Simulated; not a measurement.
# GeH2F− (SMILES [F][GeH2-]) at CCSDTQ/STO-3G

Aim: the energy change on altering one bond length of GeH2F− at CCSDTQ/STO-3G, from 2 runs. 

The calculation is run with an electronic-structure code.

## 1. The structure to begin with

The species is GeH2F− (4 atoms), meant as a singlet with charge -1. As SMILES, `[F][GeH2-]`. The shape comes from GFN2-xTB, which is rough for such elements, and wasn't checked as a minimum.

Bond lengths: F1–Ge2 1.943 Å. 

## 2. A single-point energy at CCSDTQ/STO-3G

run.yaml

```yaml
basis:
  gaussian: {orbitals: STO-3G}
crystal:
  periodic: [false, false, false]
  atoms:
    - {symbol: F, position_ang: [0.083660, -0.585730, 1.616660]}
    - {symbol: Ge, position_ang: [0.551710, -0.433670, -0.262640]}
    - {symbol: H, position_ang: [-1.254550, -0.490040, -0.992470]}
    - {symbol: H, position_ang: [0.619180, 1.509430, -0.361540]}
correlation: {method: ccsdtq, frozen_orbitals: {F: 1, Ge: 9, H: 0}}
accuracy: high
total_charge: -1
scf: {omitted_lower_state_checks: [cluster_reference, increment]}
```

The run is started by

```sh
$ dft run run.yaml --threads 1 --pin off --max-ram 2610MiB --events-out events.jsonl --progress --plain --runs-dir runs
```

The program printed (excerpt; [...] marks lines left out):

```text
Warning: RAYON_NUM_THREADS=1 ignored (pool sized by the plan → 1); use --threads N
Functional definition: HF
  name "HF"
[...]
345 factors; integrals over basis functions are off by at most 2.4e-8 eV
[...]
mean field -58522.52211088 eV, -2150.6630195848 hartree, gradient 2.0e-8 eV, S^2 0.000000; 0 other end points of the search recorded, 0 dependent functions left out
10 core orbitals not correlated: weight in the atoms' cores, before any rotation towards them, 1.000 or more for the frozen orbitals, at most 0.000 for the correlated occupied ones
reference -58522.52211088 eV, -2150.6630195848 hartree; 12, 12 occupied and 3, 3 virtual orbitals, 345 factors
second order -1.70351581 eV of doubles, -0.00000000 eV of singles
cycle   1  -2.15934127 eV  change   -4.6e-1 eV  update   9.0e-2
[...]
cycle  32  -2.58885782 eV  change   2.7e-11 eV  update   2.9e-9
Total energy: -58525.11096871 eV, -2150.7581583550 hartree
Checks for a lower state left out: cluster_reference, increment
```

Wall time 17 s (1 thread of Arm Neoverse V1, shared host); peak memory 0.25 GiB.

## 3. The distorted shape at the same level

run.yaml

```yaml
basis:
  gaussian:
    orbitals: STO-3G
crystal:
  periodic: [false, false, false]
  atoms:
    - {symbol: F, position_ang: [-0.033344, -0.623742, 2.086450]}
    - {symbol: Ge, position_ang: [0.551710, -0.433670, -0.262640]}
    - {symbol: H, position_ang: [-1.254550, -0.490040, -0.992470]}
    - {symbol: H, position_ang: [0.619180, 1.509430, -0.361540]}
total_charge: -1
correlation:
  method: ccsdtq
  frozen_orbitals: {F: 1, Ge: 9, H: 0}
accuracy: high
scf:
  omitted_lower_state_checks: [cluster_reference, increment]
```

The run is started by

```sh
$ dft run run.yaml --threads 1 --pin off --max-ram 2610MiB --events-out events.jsonl --progress --plain --runs-dir runs
```

The program printed (excerpt; [...] marks lines left out):

```text
Warning: RAYON_NUM_THREADS=1 ignored (pool sized by the plan → 1); use --threads N
[... 2 set-up lines as earlier in the session ...]
[...]
332 factors; integrals over basis functions are off by at most 2.3e-8 eV
[...]
mean field -58519.74281300 eV, -2150.5608822714 hartree, gradient 1.8e-8 eV, S^2 0.000000; 0 other end points of the search recorded, 0 dependent functions left out; unrestricted orbitals would lower it
10 core orbitals not correlated: weight in the atoms' cores, before any rotation towards them, 1.000 or more for the frozen orbitals, at most 0.000 for the correlated occupied ones
reference -58519.74281300 eV, -2150.5608822714 hartree; 12, 12 occupied and 3, 3 virtual orbitals, 332 factors
second order -2.17802392 eV of doubles, -0.00000000 eV of singles
cycle   1  -2.75125871 eV  change   -5.7e-1 eV  update   1.4e-1
[...]
cycle  45  -3.48486279 eV  change   1.2e-10 eV  update   2.1e-9
Total energy: -58523.22767579 eV, -2150.6889486168 hartree
Checks for a lower state left out: cluster_reference, increment
```

Wall time 20 s (1 thread of Arm Neoverse V1, shared host); peak memory 0.25 GiB.

## 4. Results

Level: CCSDTQ/STO-3G, 10 core orbitals frozen.

| quantity | value |
| --- | --- |
| first shape: total energy | -2150.75816 Eh |
| first shape: correlation energy (10 core orbitals frozen) | -95.1 mEh |
| first shape: T1 diagnostic | 0.012 |
| distorted shape: total energy | -2150.68895 Eh |
| distorted shape: correlation energy (10 core orbitals frozen) | -128.1 mEh |
| distorted shape: T1 diagnostic | 0.026 |
| energy change with the F1–Ge2 bond stretched from 1.943 to 2.428 Å | 1.883 eV |

What this shows: With the F1–Ge2 bond stretched from 1.943 to 2.428 Å the energy rises by 1.88 eV (43 kcal/mol). The first shape isn't relaxed at this level, so the change isn't measured from a minimum. The minimal basis adds a large error of its own. The T1 diagnostic (distorted shape) of 0.026 is above the customary mark for such species, so a single reference may not serve. The restricted solution (distorted shape) is unstable to spin breaking: an unrestricted one lies lower.
